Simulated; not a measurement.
# BiCl6: the cost of one run

Method: DFT PBE, scalar-relativistic, plane waves, PAW.

### Step 1. The starting structure

It takes space group Pm-3m (No. 221, cubic). Conventional cell: a = 5.766 Å, b = 5.766 Å, c = 5.766 Å, α = 90.00°, β = 90.00°, γ = 90.00°. Bi (site symmetry m-3m) is surrounded by 24 Cl at 4.24 Å. Cl (site symmetry 4mm) is surrounded by 5 Cl at 2.30 to 2.45 Å.

As a file:

```cif
data_structure
_symmetry_space_group_name_H-M 'Pm-3m'
_symmetry_Int_Tables_number 221
_cell_length_a 5.7655
_cell_length_b 5.7655
_cell_length_c 5.7655
_cell_angle_alpha 90.000
_cell_angle_beta 90.000
_cell_angle_gamma 90.000
_cell_volume 191.65
loop_
_atom_site_label
_atom_site_type_symbol
_atom_site_symmetry_multiplicity
_atom_site_Wyckoff_symbol
_atom_site_fract_x
_atom_site_fract_y
_atom_site_fract_z
_atom_site_occupancy
Bi1 Bi 1 a 0.00000 0.00000 0.00000 1
Cl1 Cl 6 f 0.80013 0.50000 0.50000 1
```

A structure generator made this guess: species swapped into a database cell of NdB6 (Pm-3m, No. 221), with Bi on the Nd sites and Cl on the B sites. The dimensions are guesses.

### Step 2. A first look at the guess

Contents of input.yaml:

```yaml
crystal:
  lattice:
    - [5.76553008, 0.0, 0.0]
    - [0.0, 5.76553008, 0.0]
    - [0.0, 0.0, 5.76553008]
  atoms:
    - { symbol: Bi, position: [0.0, 0.0, 0.0] }
    - { symbol: Cl, position: [0.80013388, 0.5, 0.5] }
    - { symbol: Cl, position: [0.19986612, 0.5, 0.5] }
    - { symbol: Cl, position: [0.5, 0.5, 0.80013388] }
    - { symbol: Cl, position: [0.5, 0.5, 0.19986612] }
    - { symbol: Cl, position: [0.5, 0.19986612, 0.5] }
    - { symbol: Cl, position: [0.5, 0.80013388, 0.5] }
basis:
  ecutwfc: 420
kpoints:
  mp_grid: { grid: [4, 4, 4] }
hamiltonian:
  xc: pbe
scf:
  occupations: { method: gaussian, width: 0.1 }
  lower_state_search: "off"
output:
  forces: true
  stress: true
  eigenvalues: true
```

The run is started by

```bash
$ dft run input.yaml --threads 1 --pin off --max-ram 2560MiB --backend cpu --events-out ev --progress --plain --runs-dir out
```

**Question.** How long does this run take on 1 thread of Intel Xeon Platinum 8488C (Sapphire Rapids), shared host, and how much memory does it need?

About 2.9 s, with a peak of 0.47 GiB.
